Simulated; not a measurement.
**W2S: one candidate structure**

Where does W2S go from the start given, 3R molybdenite type (R3m, No. 160)?

Program: an electronic-structure code. Level of theory: DFT PBE, scalar-relativistic, plane waves, PAW. These are calculated values, not measurements.

1 further run of the same task is left out (set aside as unsound or not needed).

## Step 1: The structure to begin with

Symmetry: R3m, No. 160, trigonal system. Conventional cell: a = 3.092 Å, b = 3.092 Å, c = 17.957 Å, α = 90.00°, β = 90.00°, γ = 120.00°. W (site symmetry 3m) is surrounded by 3 S at 2.31 Å. S (site symmetry 3m) has 6 W at 2.31 Å as nearest neighbours.

Structure file:

```cif
data_structure
_symmetry_space_group_name_H-M 'P 1'
_symmetry_Int_Tables_number 1
_cell_length_a 6.2463
_cell_length_b 6.2463
_cell_length_c 6.2463
_cell_angle_alpha 28.660
_cell_angle_beta 28.660
_cell_angle_gamma 28.660
_cell_volume 49.56
loop_
_atom_site_label
_atom_site_type_symbol
_atom_site_fract_x
_atom_site_fract_y
_atom_site_fract_z
_atom_site_occupancy
W1 W 0.74840 0.74840 0.74840 1
W2 W 0.58490 0.58490 0.58490 1
S1 S 0.00000 0.00000 0.00000 1
```

## Step 2: Quick check of gap, pressure and forces

File input.yaml:

```yaml
crystal:
  lattice:
    - [1.545980381, 0.8925721891, 5.98580203]
    - [-1.545980381, 0.8925721891, 5.98580203]
    - [0.0, -1.7851443782, 5.98580203]
  atoms:
    - { symbol: W, position: [0.7484, 0.7484, 0.7484] }
    - { symbol: W, position: [0.5849, 0.5849, 0.5849] }
    - { symbol: S, position: [0.0, 0.0, 0.0] }
basis:
  ecutwfc: 420
kpoints:
  mp_grid: { grid: [6, 6, 6] }
hamiltonian:
  xc: pbe
scf:
  occupations: { method: gaussian, width: 0.1 }
  lower_state_search: "off"
output:
  forces: true
  stress: true
  eigenvalues: true
```

Started as:

```
dft run input.yaml --threads 1 --pin off --max-ram 2560MiB --backend cpu --events-out ev --progress --plain --runs-dir out
```

Standard output, cut to the lines that bear on the results:

```text
[...]
SCF converged after 6 iterations
Free energy (F): -21669.818571 eV
[...]
E sigma→0 (E₀):  -21669.810872 eV
Entropy (-TS):   -0.015399 eV (-5.133 meV/atom)
Fermi energy:    17.670510 eV
[...]
--- Forces (eV/Å), atoms counted from 1 ---
  atom   1  W      0.00000000    -0.00000000     4.13649789
  atom   2  W      0.00000000    -0.00000000    -3.84380215
  atom   3  S     -0.00000000    -0.00000000    -0.29271671
[...]
--- Stress (GPa, compression-positive) ---
        1.358999       0.000000      -0.000000
        0.000000       1.358999      -0.000000
       -0.000000      -0.000000      -2.905351
  P = ⅓ Tr σ = -0.0625 GPa (-0.625 kbar)
--- Band table (eV; the first three rows and the last of 32) ---
  k-point 0: bands = ["-56.6891", "-56.6529", "-21.3338", "-20.9439", "-20.7137", "-20.7137", "-20.6831", "-20.6831", "0.3166", "8.5089", "12.3486", "12.3486", "12.6527", "14.2758", "16.0876", "16.0876", "16.6737", "16.6737", "18.3545", "18.8878", "18.8878"]
[...]
```

Run time: 3.5 s. Hardware: 1 thread of Arm Neoverse V1, shared host; peak memory 0.32 GiB.

From the probe: pressure -0.1 GPa, largest force 4.14 eV/Å, gap on this mesh none (metal). Stress or forces are large, so a loose relaxation on a coarse mesh comes first.

(Part 1 of 3 ends here.)
